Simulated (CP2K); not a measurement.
# PM6 run of C2H4OSi (SMILES [SiH3]C1=CO1)

What is the vertical singlet–triplet gap of C2H4OSi at PM6? 

Program for the calculation: CP2K 2026.2.

3 further runs of the same task are left out: 1 that didn't finish, 2 set aside as unsound or not needed.

**1. The system as given**

C2H4OSi: 8 atoms, total charge 0, spin state singlet. As SMILES, `[SiH3]C1=CO1`. The coordinates come from a GFN2-xTB relaxation.

Bond lengths: Si1–C2 1.848 Å, C2–C3 1.285 Å, C3–O4 1.366 Å, Si1–H5 1.463 Å, Si1–H6 1.463 Å, Si1–H7 1.464 Å, C3–H8 1.063 Å. Angles: Si1–C2–C3 179.3°, C2–C3–O4 73.7°, C2–Si1–H5 108.9°, C2–Si1–H6 108.9°, C2–Si1–H7 103.4°, C2–C3–H8 154.7°, O4–C3–H8 131.6°, H5–Si1–H6 111.0°, H5–Si1–H7 112.1°, H6–Si1–H7 112.2°. A long bond or contact: C2–O4 1.590 Å.

**2. Energy and gradient at PM6**

Contents of mol.inp:

```
&GLOBAL
  PROJECT mol
  RUN_TYPE ENERGY_FORCE
  PRINT_LEVEL MEDIUM
&END GLOBAL

&FORCE_EVAL
  METHOD QS
  &DFT
    CHARGE 0
    MULTIPLICITY 1
    # Quickstep
    &QS
      METHOD PM6
      EPS_DEFAULT 1.0E-10
      &SE
        &COULOMB
          CUTOFF [angstrom] 50
          RC_RANGE [angstrom] 0
        &END COULOMB
        &EXCHANGE
          CUTOFF [angstrom] 50
          RC_RANGE [angstrom] 0
        &END EXCHANGE
      &END SE
    &END QS
    # isolated system
    &POISSON
      PERIODIC NONE
      POISSON_SOLVER ANALYTIC
    &END POISSON
    # self-consistent field
    &SCF
      SCF_GUESS ATOMIC
      EPS_SCF 1.0E-07
      MAX_SCF 30
      &OT ON
        MINIMIZER DIIS
        PRECONDITIONER FULL_SINGLE_INVERSE
      &END OT
      &OUTER_SCF
        EPS_SCF 1.0E-07
        MAX_SCF 10
      &END OUTER_SCF
    &END SCF
    # extra output
    &PRINT
      &MOMENTS
        PERIODIC F
        REFERENCE COM
        MAX_MOMENT 1
      &END MOMENTS
      &MO_CUBES
        NLUMO 3
        NHOMO -1
        WRITE_CUBE F
      &END MO_CUBES
      &HIRSHFELD OFF
      &END HIRSHFELD
    &END PRINT
  &END DFT
  &SUBSYS
    &CELL
      ABC [angstrom] 18.4 20.2 18.7
      PERIODIC NONE
    &END CELL
    &COORD
      Si    -0.248270     1.212670    -0.462670
      C      0.225530    -0.451440     0.187240
      C      0.568400    -1.607010     0.631630
      O     -0.793590    -1.623310     0.529970
      H     -0.931660     1.043870    -1.744620
      H     -1.117860     1.871110     0.511610
      H      1.036050     1.899120    -0.608710
      H      1.261390    -2.345010     0.955550
    &END COORD
    &TOPOLOGY
      &CENTER_COORDINATES
      &END CENTER_COORDINATES
    &END TOPOLOGY
  &END SUBSYS
  &PRINT
    &FORCES ON
    &END FORCES
  &END PRINT
&END FORCE_EVAL
```

The run is started by

```
OMP_NUM_THREADS=1 cp2k.psmp -i mol.inp > mol.out 2>&1
```

Log:

```text
CP2K| version string:                                       CP2K version 2026.2
[...]
 GLOBAL| Method name                                                        CP2K
[...]
 GLOBAL| Run type                                                   ENERGY_FORCE
[...]
                             - Atoms:                                          8
[...]
                             - Spherical basis functions:                     25
[...]
 Number of electrons:                                                         22
[...]
     1 OT DIIS     0.80E-01    0.0     0.28199326       -20.2677697919 -2.03E+01
[...]
    21 OT DIIS     0.80E-01    0.0     0.00000008       -24.2608360716 -1.19E-12
  *** SCF run converged in    21 steps ***
  Core-core repulsion energy [eV]:                           1165.21947949151308
  Core Hamiltonian energy [eV]:                             -1061.33402917217973
  Two-electron integral energy [eV]:                        -1528.11274668959982
  Electronic energy [eV]:                                   -1825.39040251697952
  Total energy [eV]:                                         -660.17092302546655
  Atomic reference energy [eV]:                               662.08784275884091
  Heat of formation [kcal/mol]:                                44.20522270376017
[...]
 SE_DIPOLE| Moment [Debye]         -1.87950250      -0.63550222       0.09144536
 SE_DIPOLE| Derivative [a.u.]       0.00000000       0.00000000       0.00000000
 *** WARNING in qs_scf_post_se.F:140 :: Printing of MO cube files not ***
 *** implemented for Semi-Empirical method.                           ***
 ENERGY| Total FORCE_EVAL ( QS ) energy [hartree]            -24.260836071606619
 FORCES| Atomic forces [hartree/bohr]
 FORCES|   Atom     x               y               z               |f|
 FORCES|      1  8.00658391E-03 -1.09295344E-02  4.80186290E-03   1.43742129E-02
 FORCES|      2 -1.71713081E-02  5.41535969E-02 -2.12559165E-02   6.06570678E-02
 FORCES|      3  3.93461582E-02 -4.24666098E-02  1.86891978E-02   6.08343590E-02
 FORCES|      4 -2.56423139E-02 -1.07164821E-02  1.86008577E-03   2.78537461E-02
 FORCES|      5 -2.16494581E-03  5.20291420E-04 -4.86700020E-03   5.35213831E-03
 FORCES|      6 -2.81629968E-03  3.44867015E-03  2.98948247E-03   5.36300989E-03
 FORCES|      7  3.29968738E-03  5.38859762E-03 -1.70451036E-03   6.54448444E-03
 FORCES|      8 -2.85756204E-03  6.01470233E-04 -5.13201900E-04   2.96492891E-03
 FORCES| Sum     6.93889390E-16  1.94289029E-16  3.46944695E-16
 FORCES| Total atomic force                                       7.99750795E-16
[...]
```

It took 1.1 s on 1 thread of Intel Xeon 6975P-C (Granite Rapids), shared host; peak memory 0.19 GiB.

**3. The triplet, same level**

Contents of molecule.inp:

```
&GLOBAL
  PROJECT_NAME molecule
  RUN_TYPE ENERGY_FORCE
  PRINT_LEVEL MEDIUM
&END GLOBAL
&FORCE_EVAL
  METHOD Quickstep
  &DFT
    MULTIPLICITY 3
    UKS T
    &QS
      METHOD PM6
      EPS_DEFAULT 1.0E-10
      &SE
        &COULOMB
          CUTOFF [angstrom] 50
          RC_RANGE [angstrom] 0
        &END COULOMB
        &EXCHANGE
          CUTOFF [angstrom] 50
          RC_RANGE [angstrom] 0
        &END EXCHANGE
      &END SE
    &END QS
    ! isolated system
    &POISSON
      PERIODIC NONE
      POISSON_SOLVER ANALYTIC
    &END POISSON
    &SCF
      SCF_GUESS ATOMIC
      EPS_SCF 1.0E-07
      MAX_SCF 30
      &OT
        MINIMIZER DIIS
        PRECONDITIONER FULL_SINGLE_INVERSE
      &END OT
      &OUTER_SCF
        EPS_SCF 1.0E-07
        MAX_SCF 10
      &END OUTER_SCF
    &END SCF
    &PRINT
      &MOMENTS
        PERIODIC F
        REFERENCE COM
        MAX_MOMENT 1
      &END MOMENTS
      &MO_CUBES
        NLUMO 5
        NHOMO -1
        WRITE_CUBE F
      &END MO_CUBES
      &HIRSHFELD OFF
      &END HIRSHFELD
    &END PRINT
  &END DFT
  ! atoms, cell and kinds
  &SUBSYS
    ! box in angstrom
    &CELL
      ABC 18.4 20.2 18.7
      PERIODIC NONE
    &END CELL
    &COORD
      Si    -0.248270     1.212670    -0.462670
      C      0.225530    -0.451440     0.187240
      C      0.568400    -1.607010     0.631630
      O     -0.793590    -1.623310     0.529970
      H     -0.931660     1.043870    -1.744620
      H     -1.117860     1.871110     0.511610
      H      1.036050     1.899120    -0.608710
      H      1.261390    -2.345010     0.955550
    &END COORD
    &TOPOLOGY
      &CENTER_COORDINATES
      &END CENTER_COORDINATES
    &END TOPOLOGY
  &END SUBSYS
  ! extra output
  &PRINT
    &FORCES ON
    &END FORCES
  &END PRINT
&END FORCE_EVAL
```

The run is started by

```
OMP_NUM_THREADS=1 cp2k.psmp molecule.inp > molecule.out
```

Log:

```text
CP2K| version string:                                       CP2K version 2026.2
[...]
 GLOBAL| Method name                                                        CP2K
[...]
 GLOBAL| Run type                                                   ENERGY_FORCE
[...]
                             - Atoms:                                          8
[...]
                             - Spherical basis functions:                     25
[...]
 Number of electrons:                                                         12
[...]
     1 OT DIIS     0.80E-01    0.0     0.14549303       -20.5017341079 -2.05E+01
[...]
     8 OT DIIS     0.80E-01    0.0     0.00000009       -24.2249752934 -6.75E-12
  *** SCF run converged in     8 steps ***
  Core-core repulsion energy [eV]:                           1165.21947949151308
  Core Hamiltonian energy [eV]:                             -1052.39881894946257
  Two-electron integral energy [eV]:                        -1544.03152433214450
  Electronic energy [eV]:                                   -1824.41458111553493
  Total energy [eV]:                                         -659.19510162402196
  Atomic reference energy [eV]:                               662.08784275884091
  Heat of formation [kcal/mol]:                                66.70820059007217
[...]
 SE_DIPOLE| Moment [Debye]         -0.18942646      -1.03910537       0.36731124
 SE_DIPOLE| Derivative [a.u.]       0.00000000       0.00000000       0.00000000
 *** WARNING in qs_scf_post_se.F:140 :: Printing of MO cube files not ***
 *** implemented for Semi-Empirical method.                           ***
 ENERGY| Total FORCE_EVAL ( QS ) energy [hartree]            -24.224975293391250
 FORCES| Atomic forces [hartree/bohr]
 FORCES|   Atom     x               y               z               |f|
 FORCES|      1  8.84481989E-03 -9.14200985E-03  4.17186359E-03   1.33869948E-02
 FORCES|      2 -8.60227134E-02  1.16443080E-01 -4.91067812E-02   1.52873719E-01
 FORCES|      3  6.02050149E-02 -1.51433568E-01  5.95992991E-02   1.73519007E-01
 FORCES|      4  2.39771625E-02  3.26933826E-02 -9.88329206E-03   4.17305770E-02
 FORCES|      5 -2.42931666E-03  4.08262494E-05 -4.34483434E-03   4.97803492E-03
 FORCES|      6 -3.02330053E-03  2.71820721E-03  2.87710560E-03   4.98063582E-03
 FORCES|      7  3.28003406E-03  5.01180981E-03 -1.56212173E-03   6.19007958E-03
 FORCES|      8 -4.83170085E-03  3.66827231E-03 -1.75123903E-03   6.31414230E-03
 FORCES| Sum    -8.32667268E-17  2.49800181E-16  1.52655666E-16
 FORCES| Total atomic force                                       3.04363648E-16
[...]
```

Wall time 1.5 s (1 thread of Intel Xeon 6975P-C (Granite Rapids), shared host); peak memory 0.19 GiB.

**4. Results**

At PM6:

```
                                          quantity          value
                             singlet: total energy   -24.26084 Eh
                            singlet: dipole moment         1.99 D
singlet: heat of formation at this unrelaxed shape  44.2 kcal/mol
                 singlet: largest force on an atom     3.128 eV/Å
                             triplet: total energy   -24.22498 Eh
                            triplet: dipole moment         1.12 D
triplet: heat of formation at this unrelaxed shape  66.7 kcal/mol
                 triplet: largest force on an atom     8.923 eV/Å
  vertical energy of the triplet above the singlet       0.976 eV
```

What this shows: At this shape the triplet lies 0.98 eV (22.5 kcal/mol) above the singlet. The largest force (singlet) is 3.13 eV/Å: the shape isn't a stationary point for this species at this level.
